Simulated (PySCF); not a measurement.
**C₂H₉FGeSi: core binding energies at several levels of theory**

Aim: compute the core binding energies of C₂H₉FGeSi (`C[SiH2][GeH2][CH2]F`) at several levels, and see how far they spread and what each costs.

The runs use PySCF 2.14.0, with density-fitted response routines of our own; the level of theory stands in each step. All values are computed, except where a source is named. Atoms are numbered from 0 throughout.

### Step 1. Starting geometry

14 atoms, charge 0, multiplicity 1; geometry from: GFN2-xTB. The atoms were then displaced at random by about 0.01 Å, so the start is not that level's minimum.

Bonds of the start (Å): C0–Si1 1.87, Si1–Ge2 2.34, Ge2–C3 2.03, C3–F4 1.39, C0–H5 1.08, C0–H6 1.10, C0–H7 1.11, Si1–H8 1.47, Si1–H9 1.46, Ge2–H10 1.52, Ge2–H11 1.51, C3–H12 1.12, C3–H13 1.04.

### Step 2. Optimising the geometry at PBE0-D3(BJ)/def2-SVP

What the job is given:

```
{"job": {"xc": "PBE0", "basis": "def2-SVP", "d3": "d3bj", "grid": 1, "shake": 0.01, "kind": "geom"}, "charge": 0, "multiplicity": 1}
C     -1.826190     0.822570     0.240520
Si    -1.294390    -0.904260    -0.248490
Ge     1.025000    -0.904170    -0.582760
C      1.985690     0.627960     0.337600
F      1.526990     0.648470     1.649760
H     -1.304250     1.201840     1.106790
H     -2.895980     0.875930     0.475230
H     -1.653780     1.562180    -0.574560
H     -1.634810    -1.845490     0.834600
H     -1.956410    -1.316820    -1.477390
H      1.765700    -2.126750    -0.054830
H      1.569840    -0.803560    -1.987700
H      1.661570     1.607410    -0.095750
H      3.023860     0.539600     0.369240
```

Command:

```bash
> OMP_NUM_THREADS=1 python probes_run.py task.json out
```

One launch serves the whole session: the jobs run in the order shown.

The program printed:

```text
step   0  E = -2546.88906076  max force = 0.070970
step   1  E = -2546.89880433  max force = 0.010575
step   2  E = -2546.89939618  max force = 0.003299
step   3  E = -2546.89956087  max force = 0.001699
step   4  E = -2546.89958974  max force = 0.000953
step   5  E = -2546.89960913  max force = 0.000455
step   6  E = -2546.89962622  max force = 0.000915
step   7  E = -2546.89966358  max force = 0.001916
step   8  E = -2546.89969440  max force = 0.002696
step   9  E = -2546.89972846  max force = 0.002272
step  10  E = -2546.89980280  max force = 0.000662
step  11  E = -2546.89982844  max force = 0.000624
step  12  E = -2546.89983675  max force = 0.000580
step  13  E = -2546.89984444  max force = 0.000401
optimisation converged
```

Wall time 2.9 min (1 thread of AMD EPYC 7R43, shared host); peak memory 0.54 GiB.

The steps of the relaxation:

```
step  energy from step 0 (eV)  largest force component (eV/Å)
   0                   0.0000                          3.6494
   1                  -0.2651                          0.5438
   2                  -0.2812                          0.1696
   3                  -0.2857                          0.0874
   4                  -0.2865                          0.0490
   5                  -0.2870                          0.0234
   6                  -0.2875                          0.0471
   7                  -0.2885                          0.0985
   8                  -0.2894                          0.1386
   9                  -0.2903                          0.1168
  10                  -0.2923                          0.0340
  11                  -0.2930                          0.0321
  12                  -0.2932                          0.0298
  13                  -0.2934                          0.0206
```

Close pairs (by a distance rule), those that changed most:

```
   bond  before (Å)  after (Å)  change (Å)
 C3–H13       1.042      1.102      +0.060
 Ge2–C3       2.029      1.983      -0.046
 Si1–H9       1.456      1.497      +0.042
Si1–Ge2       2.343      2.383      +0.040
Ge2–H11       1.510      1.544      +0.034
 Si1–H8       1.475      1.496      +0.021
  C0–H5       1.080      1.100      +0.020
Ge2–H10       1.524      1.542      +0.018
```

The end geometry stands in the next job.

```
                         at the end point                value
  point group (found at 0.08 Å tolerance)                   C1
rotational constants (GHz, main isotopes)  2.684, 1.817, 1.246
                        dipole moment (D)                 1.39
```

### Step 3. Core holes by ΔSCF: SCAN, X2C

What the job is given:

```
{"job": {"kind": "xps"}, "charge": 0, "multiplicity": 1}
C     -1.763314     0.953029     0.231455
Si    -1.250599    -0.843166    -0.013375
Ge     1.015870    -0.908127    -0.747771
C      1.941873     0.489895     0.310421
F      1.437760     0.485793     1.597156
H     -1.066689     1.436500     0.932900
H     -2.780393     1.021289     0.646274
H     -1.741918     1.503212    -0.721540
H     -1.340132    -1.593614     1.277349
H     -2.137303    -1.530651    -1.004690
H      1.688479    -2.271350    -0.489620
H      1.190997    -0.561961    -2.242569
H      1.767675     1.483073    -0.137246
H      3.030233     0.321757     0.353688
```

Method: delta-SCF UKS SCAN, pcX-2 on the ionised atom, pcseg-1 elsewhere, spin-free X2C.

The program printed:

```text
ground state, core basis on atom 0 (C), 163 functions
  cycle   1  E = -2565.42181108  |g| = 5.38e-01
  cycle   2  E = -2565.33991851  |g| = 8.24e-01
  cycle   3  E = -2565.48292617  |g| = 8.50e-02
  cycle   4  E = -2565.48395873  |g| = 4.47e-02
  cycle   5  E = -2565.48435844  |g| = 8.46e-03
  cycle   6  E = -2565.48438136  |g| = 2.35e-03
  cycle   7  E = -2565.48438608  |g| = 9.14e-04
  cycle   8  E = -2565.48438707  |g| = 2.42e-04
  E(ground) = -2565.64753592 Eh
hole in C 1s of atom 0
  cycle   1  E = -2554.24780530  |g| = 1.50e+00
  cycle   2  E = -2553.67709907  |g| = 1.73e+00
  cycle   3  E = -2554.78050352  |g| = 3.02e-01
  cycle   4  E = -2554.81681611  |g| = 7.07e-02
  cycle   5  E = -2554.81921233  |g| = 2.81e-02
  cycle   6  E = -2554.81964796  |g| = 1.05e-02
  cycle   7  E = -2554.81969008  |g| = 6.04e-03
  cycle   8  E = -2554.81970499  |g| = 1.51e-03
  cycle   9  E = -2554.81970865  |g| = 8.63e-04
  cycle  10  E = -2554.81970688  |g| = 3.59e-04
  E(ion) = -2554.98150325 Eh   <S^2> = 0.7675   hole on atom = 1.000   binding energy = 290.238 eV
ground state, core basis on atom 1 (Si), 174 functions
  cycle   1  E = -2565.57746789  |g| = 2.86e-01
  cycle   2  E = -2565.57749730  |g| = 3.46e-02
  cycle   3  E = -2565.57741762  |g| = 3.07e-02
  cycle   4  E = -2565.57761914  |g| = 8.16e-03
  cycle   5  E = -2565.57763827  |g| = 8.63e-04
  cycle   6  E = -2565.57763498  |g| = 2.16e-04
  E(ground) = -2565.69952620 Eh
hole in Si 1s of atom 1
  cycle   1  E = -2496.65532131  |g| = 4.35e+00
  cycle   2  E = -2496.68936344  |g| = 2.16e+00
  cycle   3  E = -2497.30311337  |g| = 7.80e-01
  cycle   4  E = -2497.67626755  |g| = 2.85e-01
  cycle   5  E = -2497.72403920  |g| = 1.07e-01
  cycle   6  E = -2497.72813678  |g| = 4.57e-02
  cycle   7  E = -2497.72886453  |g| = 1.16e-02
  cycle   8  E = -2497.72890699  |g| = 5.66e-03
  cycle   9  E = -2497.72892140  |g| = 8.99e-04
  cycle  10  E = -2497.72892090  |g| = 1.90e-04
  E(ion) = -2497.85847790 Eh   <S^2> = 0.7524   hole on atom = 1.000   binding energy = 1846.049 eV
hole in Si 2p of atom 1
  cycle   1  E = -2561.31491262  |g| = 1.24e+00
  cycle   2  E = -2561.10602013  |g| = 1.15e+00
  cycle   3  E = -2561.60183850  |g| = 2.62e-01
  cycle   4  E = -2561.64625800  |g| = 9.79e-02
  cycle   5  E = -2561.65045373  |g| = 5.45e-02
  cycle   6  E = -2561.65179575  |g| = 8.33e-03
  cycle   7  E = -2561.65180731  |g| = 5.17e-03
  cycle   8  E = -2561.65181982  |g| = 7.99e-04
  cycle   9  E = -2561.65181924  |g| = 2.37e-04
  E(ion) = -2561.78503013 Eh   <S^2> = 0.7521   hole on atom = 1.002   binding energy = 106.519 eV
  2p3/2 = 106.323 eV   2p1/2 = 106.946 eV
ground state, core basis on atom 3 (C), 163 functions
  cycle   1  E = -2565.48900618  |g| = 6.01e-02
  cycle   2  E = -2565.48899514  |g| = 2.40e-02
  cycle   3  E = -2565.48905730  |g| = 2.05e-02
  cycle   4  E = -2565.48916006  |g| = 4.04e-03
  cycle   5  E = -2565.48916562  |g| = 7.14e-04
  cycle   6  E = -2565.48916606  |g| = 2.30e-04
  E(ground) = -2565.65189325 Eh
hole in C 1s of atom 3
  cycle   1  E = -2554.16922031  |g| = 1.50e+00
  cycle   2  E = -2550.93781236  |g| = 2.56e+00
  cycle   3  E = -2554.40337803  |g| = 8.40e-01
  cycle   4  E = -2554.66684087  |g| = 4.56e-01
  cycle   5  E = -2554.73399223  |g| = 1.51e-01
  cycle   6  E = -2554.74178288  |g| = 2.96e-02
  cycle   7  E = -2554.74234639  |g| = 8.57e-03
  cycle   8  E = -2554.74239759  |g| = 3.47e-03
  cycle   9  E = -2554.74240623  |g| = 1.79e-03
  cycle  10  E = -2554.74240716  |g| = 7.53e-04
  cycle  11  E = -2554.74240771  |g| = 2.65e-04
  E(ion) = -2554.90552863 Eh   <S^2> = 0.7721   hole on atom = 1.000   binding energy = 292.423 eV
ground state, core basis on atom 4 (F), 163 functions
  cycle   1  E = -2565.52986392  |g| = 1.15e-01
  cycle   2  E = -2565.52964625  |g| = 4.80e-02
  cycle   3  E = -2565.52950372  |g| = 5.83e-02
  cycle   4  E = -2565.52999831  |g| = 3.53e-03
  cycle   5  E = -2565.53000270  |g| = 3.51e-04
  E(ground) = -2565.69541661 Eh
hole in F 1s of atom 4
  cycle   1  E = -2539.18509844  |g| = 2.58e+00
  cycle   2  E = -2538.20129712  |g| = 2.46e+00
  cycle   3  E = -2539.65818964  |g| = 8.17e-01
  cycle   4  E = -2540.00846186  |g| = 3.82e-01
  cycle   5  E = -2540.08114262  |g| = 7.58e-02
  cycle   6  E = -2540.08336513  |g| = 2.16e-02
  cycle   7  E = -2540.08362615  |g| = 6.69e-03
  cycle   8  E = -2540.08365252  |g| = 2.24e-03
  cycle   9  E = -2540.08365548  |g| = 5.73e-04
  cycle  10  E = -2540.08365420  |g| = 1.39e-04
  E(ion) = -2540.25461869 Eh   <S^2> = 0.7570   hole on atom = 1.000   binding energy = 692.279 eV
```

Wall time 45 s (1 thread of AMD EPYC 7R43, shared host); peak memory 0.62 GiB.

Binding energies by hole, beside the orbital energy of the ground state; the difference holds orbital relaxation and, for a density functional, its self-interaction error:

```
       hole  stands for                   environment  ΔSCF (eV; 2p as the shell's mean)  −ε (eV)   ⟨S²⟩
  C1s on C0          C0    methyl carbon bonded to Si                             290.24    273.4  0.767
Si1s on Si1         Si1  silicon bonded to C, Ge, 2 H                            1846.05   1793.3  0.752
Si2p on Si1         Si1  silicon bonded to C, Ge, 2 H                             106.53     96.1  0.752
  C1s on C3          C3    sp3 CH2 bonded to F and Ge                             292.42    275.7  0.772
  F1s on F4          F4     fluorine on an sp3 carbon                             692.28    666.5  0.757
```

With the spin-orbit splitting: Si1 2p3/2 106.32, 2p1/2 106.95 eV. The table gives each 2p level as the mean over the whole 2p shell (two parts 2p3/2, one part 2p1/2), which differs a little from the single hole in the log.

### Step 4. Core holes by ΔSCF: B3LYP, X2C

The job, as its differences from that of step 3:

```diff
@@ -1,2 +1,2 @@
-{"job": {"kind": "xps"}, "charge": 0, "multiplicity": 1}
+{"job": {"kind": "xps", "xc": "B3LYP"}, "charge": 0, "multiplicity": 1}
 C     -1.763314     0.953029     0.231455
```

With the program's defaults for keys left out, this is: delta-SCF UKS B3LYP, pcX-2 on the ionised atom, pcseg-1 elsewhere, spin-free X2C.

The program printed:

```text
ground state, core basis on atom 0 (C), 163 functions
  cycle   1  E = -2565.61003808  |g| = 5.04e-01
  cycle   2  E = -2565.56244846  |g| = 7.14e-01
  cycle   3  E = -2565.66224543  |g| = 6.09e-02
  cycle   4  E = -2565.66271666  |g| = 3.23e-02
  cycle   5  E = -2565.66293861  |g| = 4.86e-03
  cycle   6  E = -2565.66294188  |g| = 1.16e-03
  cycle   7  E = -2565.66294508  |g| = 2.23e-04
  E(ground) = -2565.66581594 Eh
hole in C 1s of atom 0
  cycle   1  E = -2554.43038554  |g| = 1.51e+00
  cycle   2  E = -2553.98133423  |g| = 1.68e+00
  cycle   3  E = -2554.96947315  |g| = 2.44e-01
  cycle   4  E = -2554.99381555  |g| = 3.89e-02
  cycle   5  E = -2554.99457108  |g| = 1.31e-02
  cycle   6  E = -2554.99466717  |g| = 4.43e-03
  cycle   7  E = -2554.99467633  |g| = 1.85e-03
  cycle   8  E = -2554.99467919  |g| = 7.85e-04
  cycle   9  E = -2554.99467892  |g| = 3.93e-04
  E(ion) = -2554.99751799 Eh   <S^2> = 0.7598   hole on atom = 1.000   binding energy = 290.299 eV
ground state, core basis on atom 1 (Si), 174 functions
  cycle   1  E = -2565.72847168  |g| = 1.63e-01
  cycle   2  E = -2565.72855406  |g| = 3.28e-02
  cycle   3  E = -2565.72859341  |g| = 1.82e-02
  cycle   4  E = -2565.72864066  |g| = 3.89e-03
  cycle   5  E = -2565.72864298  |g| = 8.52e-04
  cycle   6  E = -2565.72864331  |g| = 5.99e-05
  E(ground) = -2565.73176997 Eh
hole in Si 1s of atom 1
  cycle   1  E = -2496.84437873  |g| = 4.39e+00
  cycle   2  E = -2497.10855766  |g| = 2.05e+00
  cycle   3  E = -2497.70161573  |g| = 6.28e-01
  cycle   4  E = -2497.90538460  |g| = 2.28e-01
  cycle   5  E = -2497.93608062  |g| = 6.81e-02
  cycle   6  E = -2497.93791334  |g| = 1.82e-02
  cycle   7  E = -2497.93802813  |g| = 4.83e-03
  cycle   8  E = -2497.93803716  |g| = 9.93e-04
  cycle   9  E = -2497.93803814  |g| = 1.95e-04
  E(ion) = -2497.94118939 Eh   <S^2> = 0.7519   hole on atom = 1.000   binding energy = 1844.676 eV
hole in Si 2p of atom 1
  cycle   1  E = -2561.47230244  |g| = 1.23e+00
  cycle   2  E = -2561.41847098  |g| = 1.05e+00
  cycle   3  E = -2561.79442899  |g| = 1.74e-01
  cycle   4  E = -2561.81252887  |g| = 7.18e-02
  cycle   5  E = -2561.81485447  |g| = 3.36e-02
  cycle   6  E = -2561.81535634  |g| = 3.74e-03
  cycle   7  E = -2561.81536075  |g| = 1.38e-03
  cycle   8  E = -2561.81536235  |g| = 4.00e-04
  E(ion) = -2561.81855262 Eh   <S^2> = 0.7530   hole on atom = 1.002   binding energy = 106.484 eV
  2p3/2 = 106.257 eV   2p1/2 = 106.876 eV
ground state, core basis on atom 3 (C), 163 functions
  cycle   1  E = -2565.66648523  |g| = 4.79e-02
  cycle   2  E = -2565.66637849  |g| = 3.68e-02
  cycle   3  E = -2565.66659234  |g| = 1.84e-02
  cycle   4  E = -2565.66665223  |g| = 3.19e-03
  cycle   5  E = -2565.66665533  |g| = 3.78e-04
  E(ground) = -2565.66977066 Eh
hole in C 1s of atom 3
  cycle   1  E = -2554.35172995  |g| = 1.51e+00
  cycle   2  E = -2551.35199395  |g| = 2.53e+00
  cycle   3  E = -2554.65115957  |g| = 7.54e-01
  cycle   4  E = -2554.86508605  |g| = 3.85e-01
  cycle   5  E = -2554.91478228  |g| = 1.16e-01
  cycle   6  E = -2554.91935138  |g| = 2.11e-02
  cycle   7  E = -2554.91960567  |g| = 6.09e-03
  cycle   8  E = -2554.91962718  |g| = 2.66e-03
  cycle   9  E = -2554.91963223  |g| = 7.91e-04
  cycle  10  E = -2554.91963255  |g| = 3.11e-04
  E(ion) = -2554.92274003 Eh   <S^2> = 0.7619   hole on atom = 1.000   binding energy = 292.442 eV
ground state, core basis on atom 4 (F), 163 functions
  cycle   1  E = -2565.71397271  |g| = 8.35e-02
  cycle   2  E = -2565.71373258  |g| = 5.35e-02
  cycle   3  E = -2565.71391899  |g| = 3.95e-02
  cycle   4  E = -2565.71414198  |g| = 9.44e-04
  cycle   5  E = -2565.71414107  |g| = 2.29e-04
  E(ground) = -2565.71686048 Eh
hole in F 1s of atom 4
  cycle   1  E = -2539.38031195  |g| = 2.60e+00
  cycle   2  E = -2539.06449729  |g| = 2.26e+00
  cycle   3  E = -2540.17239652  |g| = 4.71e-01
  cycle   4  E = -2540.23865775  |g| = 2.91e-01
  cycle   5  E = -2540.28449188  |g| = 3.38e-02
  cycle   6  E = -2540.28494406  |g| = 8.88e-03
  cycle   7  E = -2540.28499209  |g| = 2.28e-03
  cycle   8  E = -2540.28499525  |g| = 9.01e-04
  cycle   9  E = -2540.28499422  |g| = 2.20e-04
  E(ion) = -2540.28789611 Eh   <S^2> = 0.7549   hole on atom = 1.000   binding energy = 691.957 eV
```

It took 82 s on 1 thread of AMD EPYC 7R43, shared host; peak memory 0.75 GiB.

Binding energies by hole, beside the orbital energy of the ground state; the difference holds orbital relaxation and, for a density functional, its self-interaction error:

```
       hole  stands for                   environment  ΔSCF (eV; 2p as the shell's mean)  −ε (eV)   ⟨S²⟩
  C1s on C0          C0    methyl carbon bonded to Si                             290.30    276.7  0.760
Si1s on Si1         Si1  silicon bonded to C, Ge, 2 H                            1844.68   1802.8  0.752
Si2p on Si1         Si1  silicon bonded to C, Ge, 2 H                             106.46     98.7  0.753
  C1s on C3          C3    sp3 CH2 bonded to F and Ge                             292.44    279.0  0.762
  F1s on F4          F4     fluorine on an sp3 carbon                             691.96    671.9  0.755
```

With the spin-orbit splitting: Si1 2p3/2 106.26, 2p1/2 106.88 eV. The table gives each 2p level as the mean over the whole 2p shell (two parts 2p3/2, one part 2p1/2), which differs a little from the single hole in the log.

### Step 5. Core holes by ΔSCF: PBE0, X2C

The job, as its differences from that of step 4:

```diff
@@ -1,2 +1,2 @@
-{"job": {"kind": "xps", "xc": "B3LYP"}, "charge": 0, "multiplicity": 1}
+{"job": {"kind": "xps", "xc": "PBE0"}, "charge": 0, "multiplicity": 1}
 C     -1.763314     0.953029     0.231455
```

With the program's defaults for keys left out, this is: delta-SCF UKS PBE0, pcX-2 on the ionised atom, pcseg-1 elsewhere, spin-free X2C.

The program printed:

```text
ground state, core basis on atom 0 (C), 163 functions
  cycle   1  E = -2564.95471510  |g| = 4.55e-01
  cycle   2  E = -2564.92709145  |g| = 6.05e-01
  cycle   3  E = -2564.99713300  |g| = 5.09e-02
  cycle   4  E = -2564.99745289  |g| = 2.65e-02
  cycle   5  E = -2564.99760442  |g| = 3.73e-03
  cycle   6  E = -2564.99761032  |g| = 7.56e-04
  cycle   7  E = -2564.99760804  |g| = 1.84e-04
  E(ground) = -2564.99976757 Eh
hole in C 1s of atom 0
  cycle   1  E = -2553.78478835  |g| = 1.51e+00
  cycle   2  E = -2553.46579078  |g| = 1.56e+00
  cycle   3  E = -2554.32600444  |g| = 2.32e-01
  cycle   4  E = -2554.34836222  |g| = 3.41e-02
  cycle   5  E = -2554.34894938  |g| = 1.08e-02
  cycle   6  E = -2554.34901702  |g| = 3.79e-03
  cycle   7  E = -2554.34902706  |g| = 1.77e-03
  cycle   8  E = -2554.34902796  |g| = 8.01e-04
  cycle   9  E = -2554.34902902  |g| = 3.75e-04
  E(ion) = -2554.35116193 Eh   <S^2> = 0.7629   hole on atom = 1.000   binding energy = 289.763 eV
ground state, core basis on atom 1 (Si), 174 functions
  cycle   1  E = -2565.06278550  |g| = 2.08e-01
  cycle   2  E = -2565.06283375  |g| = 2.41e-02
  cycle   3  E = -2565.06284292  |g| = 1.76e-02
  cycle   4  E = -2565.06289953  |g| = 3.52e-03
  cycle   5  E = -2565.06290027  |g| = 5.24e-04
  cycle   6  E = -2565.06290195  |g| = 9.08e-05
  E(ground) = -2565.06527624 Eh
hole in Si 1s of atom 1
  cycle   1  E = -2496.20956194  |g| = 4.39e+00
  cycle   2  E = -2496.60540846  |g| = 1.91e+00
  cycle   3  E = -2497.12953911  |g| = 5.43e-01
  cycle   4  E = -2497.28052666  |g| = 1.87e-01
  cycle   5  E = -2497.30130710  |g| = 5.20e-02
  cycle   6  E = -2497.30237126  |g| = 1.30e-02
  cycle   7  E = -2497.30243006  |g| = 3.44e-03
  cycle   8  E = -2497.30243482  |g| = 7.26e-04
  cycle   9  E = -2497.30243523  |g| = 1.91e-04
  E(ion) = -2497.30484446 Eh   <S^2> = 0.7520   hole on atom = 1.000   binding energy = 1843.855 eV
hole in Si 2p of atom 1
  cycle   1  E = -2560.81952161  |g| = 1.22e+00
  cycle   2  E = -2560.83073142  |g| = 9.58e-01
  cycle   3  E = -2561.14501173  |g| = 1.54e-01
  cycle   4  E = -2561.15927532  |g| = 6.01e-02
  cycle   5  E = -2561.16092189  |g| = 2.72e-02
  cycle   6  E = -2561.16124568  |g| = 3.02e-03
  cycle   7  E = -2561.16124899  |g| = 1.26e-03
  cycle   8  E = -2561.16125032  |g| = 3.94e-04
  E(ion) = -2561.16368878 Eh   <S^2> = 0.7536   hole on atom = 1.002   binding energy = 106.168 eV
  2p3/2 = 105.942 eV   2p1/2 = 106.558 eV
ground state, core basis on atom 3 (C), 163 functions
  cycle   1  E = -2565.00203348  |g| = 6.07e-02
  cycle   2  E = -2565.00198355  |g| = 2.94e-02
  cycle   3  E = -2565.00203894  |g| = 2.48e-02
  cycle   4  E = -2565.00215359  |g| = 2.14e-03
  cycle   5  E = -2565.00215493  |g| = 3.03e-04
  E(ground) = -2565.00455901 Eh
hole in C 1s of atom 3
  cycle   1  E = -2553.70744491  |g| = 1.51e+00
  cycle   2  E = -2551.00548931  |g| = 2.41e+00
  cycle   3  E = -2554.03214935  |g| = 7.13e-01
  cycle   4  E = -2554.22966587  |g| = 3.46e-01
  cycle   5  E = -2554.27046439  |g| = 1.07e-01
  cycle   6  E = -2554.27442743  |g| = 1.68e-02
  cycle   7  E = -2554.27459091  |g| = 5.19e-03
  cycle   8  E = -2554.27461115  |g| = 2.23e-03
  cycle   9  E = -2554.27461553  |g| = 1.00e-03
  cycle  10  E = -2554.27461718  |g| = 3.48e-04
  E(ion) = -2554.27702285 Eh   <S^2> = 0.7661   hole on atom = 1.000   binding energy = 291.911 eV
ground state, core basis on atom 4 (F), 163 functions
  cycle   1  E = -2565.04924689  |g| = 1.10e-01
  cycle   2  E = -2565.04905646  |g| = 4.98e-02
  cycle   3  E = -2565.04909059  |g| = 4.83e-02
  cycle   4  E = -2565.04943016  |g| = 1.07e-03
  cycle   5  E = -2565.04943181  |g| = 3.19e-04
  E(ground) = -2565.05151479 Eh
hole in F 1s of atom 4
  cycle   1  E = -2538.73403217  |g| = 2.60e+00
  cycle   2  E = -2538.65726916  |g| = 2.10e+00
  cycle   3  E = -2539.58516844  |g| = 3.57e-01
  cycle   4  E = -2539.61939903  |g| = 2.00e-01
  cycle   5  E = -2539.64142600  |g| = 2.50e-02
  cycle   6  E = -2539.64169362  |g| = 5.55e-03
  cycle   7  E = -2539.64171294  |g| = 1.54e-03
  cycle   8  E = -2539.64171264  |g| = 6.16e-04
  cycle   9  E = -2539.64171203  |g| = 2.06e-04
  E(ion) = -2539.64395723 Eh   <S^2> = 0.7555   hole on atom = 1.000   binding energy = 691.375 eV
```

Run time: 67 s. Hardware: 1 thread of AMD EPYC 7R43, shared host; peak memory 0.76 GiB.

The holes in one table. −ε is the ground-state orbital energy:

```
       hole  stands for                   environment  ΔSCF (eV; 2p as the shell's mean)  −ε (eV)   ⟨S²⟩
  C1s on C0          C0    methyl carbon bonded to Si                             289.76    278.1  0.763
Si1s on Si1         Si1  silicon bonded to C, Ge, 2 H                            1843.86   1806.6  0.752
Si2p on Si1         Si1  silicon bonded to C, Ge, 2 H                             106.15     99.5  0.754
  C1s on C3          C3    sp3 CH2 bonded to F and Ge                             291.91    280.4  0.766
  F1s on F4          F4     fluorine on an sp3 carbon                             691.37    674.3  0.756
```

With the spin-orbit splitting: Si1 2p3/2 105.94, 2p1/2 106.56 eV. The table gives each 2p level as the mean over the whole 2p shell (two parts 2p3/2, one part 2p1/2), which differs a little from the single hole in the log.

(Part 1 of 3 ends here.)
